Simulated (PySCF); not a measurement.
# C2H7GePSi: core binding energies at several levels of theory, part 3 of 4

PySCF 2.14.0. Atoms count from 0.

## Step 7: X-ray photoelectron lines: HF, X2C

Job settings and geometry (Å):

```
{"job": {"kind": "xps", "xc": "HF"}, "charge": 0, "multiplicity": 1}
P     -3.137997     0.610491     0.760941
Si    -1.887858    -0.594855    -0.691719
C     -0.089675    -0.361527    -0.422279
C      1.101418    -0.172752    -0.207506
Ge     2.954299     0.117942     0.114941
H     -2.361085     0.197869     1.887665
H     -2.369368     1.797145     0.553390
H     -2.230701    -2.036838    -0.522187
H     -2.238481    -0.166997    -2.077156
H      3.557040    -1.162659     0.709405
H      3.103510     1.284301     1.102492
H      3.637786     0.458777    -1.216882
```

With the program's defaults for keys left out, this is: delta-SCF UKS HF, pcX-2 on the ionised atom, pcseg-1 elsewhere, spin-free X2C.

Standard output:

```text
ground state, core basis on atom 0 (P), 168 functions
  cycle   1  E = -2803.04852782  |g| = 3.59e-01
  cycle   2  E = -2803.10965703  |g| = 1.06e-01
  cycle   3  E = -2803.11532544  |g| = 3.49e-02
  cycle   4  E = -2803.11596277  |g| = 6.94e-03
  cycle   5  E = -2803.11599061  |g| = 3.08e-03
  cycle   6  E = -2803.11599507  |g| = 1.36e-03
  cycle   7  E = -2803.11599588  |g| = 3.79e-04
  E(ground) = -2803.11599588 Eh
hole in P 1s of atom 0
  cycle   1  E = -2722.95456096  |g| = 4.68e+00
  cycle   2  E = -2723.95201215  |g| = 1.08e+00
  cycle   3  E = -2724.07375519  |g| = 1.03e-01
  cycle   4  E = -2724.07674847  |g| = 2.00e-02
  cycle   5  E = -2724.07695330  |g| = 7.57e-03
  cycle   6  E = -2724.07700450  |g| = 4.31e-03
  cycle   7  E = -2724.07702886  |g| = 2.01e-03
  cycle   8  E = -2724.07704046  |g| = 1.11e-03
  cycle   9  E = -2724.07704480  |g| = 5.16e-04
  cycle  10  E = -2724.07704576  |g| = 1.96e-04
  E(ion) = -2724.07704576 Eh   <S^2> = 0.7552   hole on atom = 1.000   binding energy = 2150.759 eV
hole in P 2p of atom 0
  cycle   1  E = -2797.73918965  |g| = 1.34e+00
  cycle   2  E = -2798.07376100  |g| = 4.71e-01
  cycle   3  E = -2798.11653775  |g| = 2.94e-02
  cycle   4  E = -2798.11717339  |g| = 1.60e-02
  cycle   5  E = -2798.11734351  |g| = 7.47e-03
  cycle   6  E = -2798.11741445  |g| = 3.69e-03
  cycle   7  E = -2798.11744133  |g| = 1.97e-03
  cycle   8  E = -2798.11745140  |g| = 1.61e-03
  cycle   9  E = -2798.11745191  |g| = 8.79e-04
  cycle  10  E = -2798.11745352  |g| = 3.99e-04
  E(ion) = -2798.11745352 Eh   <S^2> = 0.7603   hole on atom = 1.002   binding energy = 136.017 eV
  2p3/2 = 135.746 eV   2p1/2 = 136.595 eV
ground state, core basis on atom 1 (Si), 168 functions
  cycle   1  E = -2803.08847171  |g| = 7.23e-02
  cycle   2  E = -2803.08865772  |g| = 7.17e-03
  cycle   3  E = -2803.08866810  |g| = 3.87e-03
  cycle   4  E = -2803.08867196  |g| = 1.30e-03
  cycle   5  E = -2803.08867268  |g| = 3.29e-04
  E(ground) = -2803.08867268 Eh
hole in Si 1s of atom 1
  cycle   1  E = -2734.12108748  |g| = 4.32e+00
  cycle   2  E = -2735.04170292  |g| = 1.04e+00
  cycle   3  E = -2735.16939865  |g| = 1.81e-01
  cycle   4  E = -2735.18097523  |g| = 9.70e-02
  cycle   5  E = -2735.18584706  |g| = 1.13e-02
  cycle   6  E = -2735.18595467  |g| = 4.17e-03
  cycle   7  E = -2735.18598869  |g| = 2.13e-03
  cycle   8  E = -2735.18600141  |g| = 1.40e-03
  cycle   9  E = -2735.18600964  |g| = 9.77e-04
  cycle  10  E = -2735.18601536  |g| = 7.95e-04
  cycle  11  E = -2735.18601915  |g| = 7.51e-04
  cycle  12  E = -2735.18602693  |g| = 6.89e-04
  cycle  13  E = -2735.18603738  |g| = 6.20e-04
  cycle  14  E = -2735.18605111  |g| = 4.92e-04
  E(ion) = -2735.18605111 Eh   <S^2> = 0.7597   hole on atom = 1.000   binding energy = 1847.724 eV
hole in Si 2p of atom 1
  cycle   1  E = -2798.83432794  |g| = 1.21e+00
  cycle   2  E = -2799.10609912  |g| = 4.59e-01
  cycle   3  E = -2799.16160801  |g| = 1.08e-01
  cycle   4  E = -2799.16713095  |g| = 4.02e-02
  cycle   5  E = -2799.16810399  |g| = 8.60e-03
  cycle   6  E = -2799.16821257  |g| = 4.58e-03
  cycle   7  E = -2799.16826437  |g| = 2.26e-03
  cycle   8  E = -2799.16827901  |g| = 1.21e-03
  cycle   9  E = -2799.16828458  |g| = 7.10e-04
  cycle  10  E = -2799.16828687  |g| = 6.06e-04
  cycle  11  E = -2799.16828890  |g| = 5.75e-04
  cycle  12  E = -2799.16829317  |g| = 5.29e-04
  cycle  13  E = -2799.16829838  |g| = 4.85e-04
  E(ion) = -2799.16829838 Eh   <S^2> = 0.7622   hole on atom = 1.002   binding energy = 106.679 eV
  2p3/2 = 106.486 eV   2p1/2 = 107.081 eV
ground state, core basis on atom 2 (C), 157 functions
  cycle   1  E = -2803.02533727  |g| = 3.02e-02
  cycle   2  E = -2803.02546018  |g| = 6.30e-03
  cycle   3  E = -2803.02546725  |g| = 4.75e-03
  cycle   4  E = -2803.02547300  |g| = 6.58e-04
  cycle   5  E = -2803.02547320  |g| = 2.25e-04
  E(ground) = -2803.02547320 Eh
hole in C 1s of atom 2
  cycle   1  E = -2791.79278628  |g| = 1.50e+00
  cycle   2  E = -2791.99741900  |g| = 1.02e+00
  cycle   3  E = -2792.35224550  |g| = 2.31e-01
  cycle   4  E = -2792.37534903  |g| = 6.09e-02
  cycle   5  E = -2792.37806005  |g| = 2.65e-02
  cycle   6  E = -2792.38021800  |g| = 2.40e-02
  cycle   7  E = -2792.38375099  |g| = 2.15e-02
  cycle   8  E = -2792.38996500  |g| = 1.62e-02
  cycle   9  E = -2792.38990412  |g| = 6.32e-03
  cycle  10  E = -2792.39010477  |g| = 1.91e-03
  cycle  11  E = -2792.39011057  |g| = 1.24e-03
  cycle  12  E = -2792.39011708  |g| = 4.95e-04
  E(ion) = -2792.39011708 Eh   <S^2> = 1.2313   hole on atom = 1.000   binding energy = 289.403 eV
ground state, core basis on atom 3 (C), 157 functions
  cycle   1  E = -2803.02716775  |g| = 3.01e-02
  cycle   2  E = -2803.02726712  |g| = 1.29e-02
  cycle   3  E = -2803.02729914  |g| = 6.62e-03
  cycle   4  E = -2803.02730996  |g| = 2.87e-04
  E(ground) = -2803.02730996 Eh
hole in C 1s of atom 3
  cycle   1  E = -2791.78390385  |g| = 1.50e+00
  cycle   2  E = -2791.96661510  |g| = 1.06e+00
  cycle   3  E = -2792.35018935  |g| = 2.27e-01
  cycle   4  E = -2792.37283549  |g| = 6.25e-02
  cycle   5  E = -2792.37570629  |g| = 2.75e-02
  cycle   6  E = -2792.37796279  |g| = 2.48e-02
  cycle   7  E = -2792.38123630  |g| = 2.27e-02
  cycle   8  E = -2792.38822292  |g| = 1.54e-02
  cycle   9  E = -2792.38846054  |g| = 4.13e-03
  cycle  10  E = -2792.38852856  |g| = 2.02e-03
  cycle  11  E = -2792.38853284  |g| = 1.45e-03
  cycle  12  E = -2792.38854226  |g| = 4.51e-04
  E(ion) = -2792.38854226 Eh   <S^2> = 1.2533   hole on atom = 1.000   binding energy = 289.496 eV
```

Run time: 38 s. Hardware: 1 thread of Arm Neoverse V2, shared host; peak memory 0.71 GiB.

The holes in one table. −ε is the ground-state orbital energy:

| hole | stands for | environment | ΔSCF (eV; 2p as the shell's mean) | −ε (eV) | ⟨S²⟩ |
| --- | --- | --- | --- | --- | --- |
| P1s on P0 | P0 | phosphorus bonded to Si, 2 H | 2150.76 | 2181.3 | 0.755 |
| P2p on P0 | P0 | phosphorus bonded to Si, 2 H | 136.03 | 146.3 | 0.760 |
| Si1s on Si1 | Si1 | silicon bonded to C, P, 2 H | 1847.72 | 1876.7 | 0.760 |
| Si2p on Si1 | Si1 | silicon bonded to C, P, 2 H | 106.68 | 115.8 | 0.762 |
| C1s on C2 | C2 | alkyne carbon | 289.40 (doubtful) | 305.7 | 1.231 |
| C1s on C3 | C3 | alkyne carbon | 289.50 (doubtful) | 305.9 | 1.253 |

Doubtful: the ion did not converge, its hole moved, or its ⟨S²⟩ is well above 0.75.

With the spin-orbit splitting: P0 2p3/2 135.75, 2p1/2 136.60 eV; Si1 2p3/2 106.49, 2p1/2 107.08 eV. The table gives each 2p level as the mean over the whole 2p shell (two parts 2p3/2, one part 2p1/2), which differs a little from the single hole in the log.

## Step 8: Core-electron binding energies: SCAN, X2C

The job, as its differences from that of step 7:

```diff
@@ -1,2 +1,2 @@
-{"job": {"kind": "xps", "xc": "HF"}, "charge": 0, "multiplicity": 1}
+{"job": {"kind": "xps", "basis": "pcX-1"}, "charge": 0, "multiplicity": 1}
 P     -3.137997     0.610491     0.760941
```

With the program's defaults for keys left out, this is: delta-SCF UKS SCAN, pcX-1 on the ionised atom, pcseg-1 elsewhere, spin-free X2C.

Standard output:

```text
ground state, core basis on atom 0 (P), 148 functions
  cycle   1  E = -2806.47457800  |g| = 4.11e-01
  cycle   2  E = -2806.42678453  |g| = 5.48e-01
  cycle   3  E = -2806.52054513  |g| = 9.33e-02
  cycle   4  E = -2806.52116024  |g| = 9.03e-02
  cycle   5  E = -2806.52325219  |g| = 2.13e-02
  cycle   6  E = -2806.52339694  |g| = 3.59e-03
  cycle   7  E = -2806.52340003  |g| = 7.51e-04
  cycle   8  E = -2806.52340156  |g| = 2.84e-04
  E(ground) = -2806.67952604 Eh
hole in P 1s of atom 0
  cycle   1  E = -2726.36289799  |g| = 4.71e+00
  cycle   2  E = -2723.59585352  |g| = 2.73e+00
  cycle   3  E = -2705.90077704  |g| = 3.04e+00
  cycle   4  E = -2727.27021155  |g| = 5.86e-01
  cycle   5  E = -2726.94485305  |g| = 9.99e-01
  cycle   6  E = -2727.49502632  |g| = 1.83e-01
  cycle   7  E = -2727.50713276  |g| = 1.25e-01
  cycle   8  E = -2727.51608472  |g| = 1.55e-02
  cycle   9  E = -2727.51626610  |g| = 5.58e-03
  cycle  10  E = -2727.51628475  |g| = 1.26e-03
  cycle  11  E = -2727.51628551  |g| = 3.13e-04
  E(ion) = -2727.67412568 Eh   <S^2> = 0.7519   hole on atom = 1.000   binding energy = 2149.846 eV
hole in P 2p of atom 0
  cycle   1  E = -2801.09796644  |g| = 1.37e+00
  cycle   2  E = -2798.98673853  |g| = 1.81e+00
  cycle   3  E = -2800.54744703  |g| = 1.10e+00
  cycle   4  E = -2801.46302624  |g| = 1.98e-01
  cycle   5  E = -2801.43982169  |g| = 3.03e-01
  cycle   6  E = -2801.48191226  |g| = 1.14e-01
  cycle   7  E = -2801.48951700  |g| = 2.08e-02
  cycle   8  E = -2801.48982373  |g| = 3.97e-03
  cycle   9  E = -2801.48983626  |g| = 1.61e-03
  cycle  10  E = -2801.48983902  |g| = 6.76e-04
  cycle  11  E = -2801.48983630  |g| = 2.92e-04
  E(ion) = -2801.65837504 Eh   <S^2> = 0.7537   hole on atom = 1.002   binding energy = 136.632 eV
  2p3/2 = 136.405 eV   2p1/2 = 137.292 eV
ground state, core basis on atom 1 (Si), 148 functions
  cycle   1  E = -2806.50369279  |g| = 1.84e-01
  cycle   2  E = -2806.50323769  |g| = 6.07e-02
  cycle   3  E = -2806.50319437  |g| = 5.97e-02
  cycle   4  E = -2806.50443075  |g| = 2.26e-02
  cycle   5  E = -2806.50454429  |g| = 8.75e-03
  cycle   6  E = -2806.50456600  |g| = 1.30e-03
  cycle   7  E = -2806.50456787  |g| = 1.47e-04
  E(ground) = -2806.65011868 Eh
hole in Si 1s of atom 1
  cycle   1  E = -2737.55568816  |g| = 4.35e+00
  cycle   2  E = -2737.24871284  |g| = 2.25e+00
  cycle   3  E = -2737.28028621  |g| = 1.40e+00
  cycle   4  E = -2738.32000282  |g| = 7.32e-01
  cycle   5  E = -2738.57989339  |g| = 2.72e-01
  cycle   6  E = -2738.62237526  |g| = 5.78e-02
  cycle   7  E = -2738.62489145  |g| = 1.75e-02
  cycle   8  E = -2738.62510274  |g| = 7.47e-03
  cycle   9  E = -2738.62513593  |g| = 2.37e-03
  cycle  10  E = -2738.62514269  |g| = 6.00e-04
  cycle  11  E = -2738.62514142  |g| = 2.24e-04
  E(ion) = -2738.77991618 Eh   <S^2> = 0.7525   hole on atom = 1.000   binding energy = 1846.842 eV
hole in Si 2p of atom 1
  cycle   1  E = -2802.21288698  |g| = 1.23e+00
  cycle   2  E = -2801.72611892  |g| = 1.31e+00
  cycle   3  E = -2802.19465689  |g| = 7.61e-01
  cycle   4  E = -2802.51084155  |g| = 2.59e-01
  cycle   5  E = -2802.54235222  |g| = 8.98e-02
  cycle   6  E = -2802.54784306  |g| = 1.70e-02
  cycle   7  E = -2802.54806053  |g| = 3.92e-03
  cycle   8  E = -2802.54806662  |g| = 1.38e-03
  cycle   9  E = -2802.54806949  |g| = 3.45e-04
  E(ion) = -2802.70527068 Eh   <S^2> = 0.7518   hole on atom = 1.002   binding energy = 107.345 eV
  2p3/2 = 107.122 eV   2p1/2 = 107.743 eV
ground state, core basis on atom 2 (C), 136 functions
  cycle   1  E = -2806.40814624  |g| = 4.77e-02
  cycle   2  E = -2806.40714037  |g| = 7.76e-02
  cycle   3  E = -2806.40840260  |g| = 3.35e-02
  cycle   4  E = -2806.40872267  |g| = 5.52e-03
  cycle   5  E = -2806.40873104  |g| = 1.49e-03
  cycle   6  E = -2806.40872978  |g| = 4.37e-04
  E(ground) = -2806.59656122 Eh
hole in C 1s of atom 2
  cycle   1  E = -2795.16629594  |g| = 1.51e+00
  cycle   2  E = -2792.59874605  |g| = 2.41e+00
  cycle   3  E = -2795.46156008  |g| = 6.13e-01
  cycle   4  E = -2795.34019839  |g| = 8.17e-01
  cycle   5  E = -2795.73945201  |g| = 1.84e-01
  cycle   6  E = -2795.75445747  |g| = 8.68e-02
  cycle   7  E = -2795.75871723  |g| = 2.25e-02
  cycle   8  E = -2795.75932583  |g| = 9.17e-03
  cycle   9  E = -2795.75957574  |g| = 5.91e-03
  cycle  10  E = -2795.75971717  |g| = 2.81e-03
  cycle  11  E = -2795.75974137  |g| = 1.27e-03
  cycle  12  E = -2795.75974508  |g| = 6.33e-04
  cycle  13  E = -2795.75974433  |g| = 3.50e-04
  E(ion) = -2795.94669137 Eh   <S^2> = 0.8498   hole on atom = 1.000   binding energy = 289.798 eV
ground state, core basis on atom 3 (C), 136 functions
  cycle   1  E = -2806.40758150  |g| = 7.19e-02
  cycle   2  E = -2806.39638502  |g| = 2.15e-01
  cycle   3  E = -2806.40879320  |g| = 9.60e-03
  cycle   4  E = -2806.40882830  |g| = 3.53e-03
  cycle   5  E = -2806.40883352  |g| = 9.83e-04
  cycle   6  E = -2806.40883048  |g| = 2.80e-04
  E(ground) = -2806.59664070 Eh
hole in C 1s of atom 3
  cycle   1  E = -2795.15665130  |g| = 1.51e+00
  cycle   2  E = -2790.84566495  |g| = 2.66e+00
  cycle   3  E = -2795.25479126  |g| = 7.97e-01
  cycle   4  E = -2795.48930635  |g| = 7.21e-01
  cycle   5  E = -2795.69540485  |g| = 3.43e-01
  cycle   6  E = -2795.75376463  |g| = 5.26e-02
  cycle   7  E = -2795.75571701  |g| = 1.92e-02
  cycle   8  E = -2795.75619053  |g| = 1.04e-02
  cycle   9  E = -2795.75636086  |g| = 6.42e-03
  cycle  10  E = -2795.75648721  |g| = 3.10e-03
  cycle  11  E = -2795.75651978  |g| = 1.26e-03
  cycle  12  E = -2795.75652296  |g| = 5.37e-04
  cycle  13  E = -2795.75652235  |g| = 2.05e-04
  E(ion) = -2795.94328980 Eh   <S^2> = 0.8475   hole on atom = 1.000   binding energy = 289.892 eV
```

It took 24 s on 1 thread of Arm Neoverse V2, shared host; peak memory 0.51 GiB.

Binding energies by hole, beside the orbital energy of the ground state; the difference holds orbital relaxation and, for a density functional, its self-interaction error:

| hole | stands for | environment | ΔSCF (eV; 2p as the shell's mean) | −ε (eV) | ⟨S²⟩ |
| --- | --- | --- | --- | --- | --- |
| P1s on P0 | P0 | phosphorus bonded to Si, 2 H | 2149.85 | 2092.8 | 0.752 |
| P2p on P0 | P0 | phosphorus bonded to Si, 2 H | 136.70 | 125.8 | 0.754 |
| Si1s on Si1 | Si1 | silicon bonded to C, P, 2 H | 1846.84 | 1794.0 | 0.752 |
| Si2p on Si1 | Si1 | silicon bonded to C, P, 2 H | 107.33 | 96.8 | 0.752 |
| C1s on C2 | C2 | alkyne carbon | 289.80 | 273.5 | 0.850 |
| C1s on C3 | C3 | alkyne carbon | 289.89 | 273.8 | 0.848 |

With the spin-orbit splitting: P0 2p3/2 136.41, 2p1/2 137.29 eV; Si1 2p3/2 107.12, 2p1/2 107.74 eV. The table gives each 2p level as the mean over the whole 2p shell (two parts 2p3/2, one part 2p1/2), which differs a little from the single hole in the log.

(Part 3 of 4 ends here.)
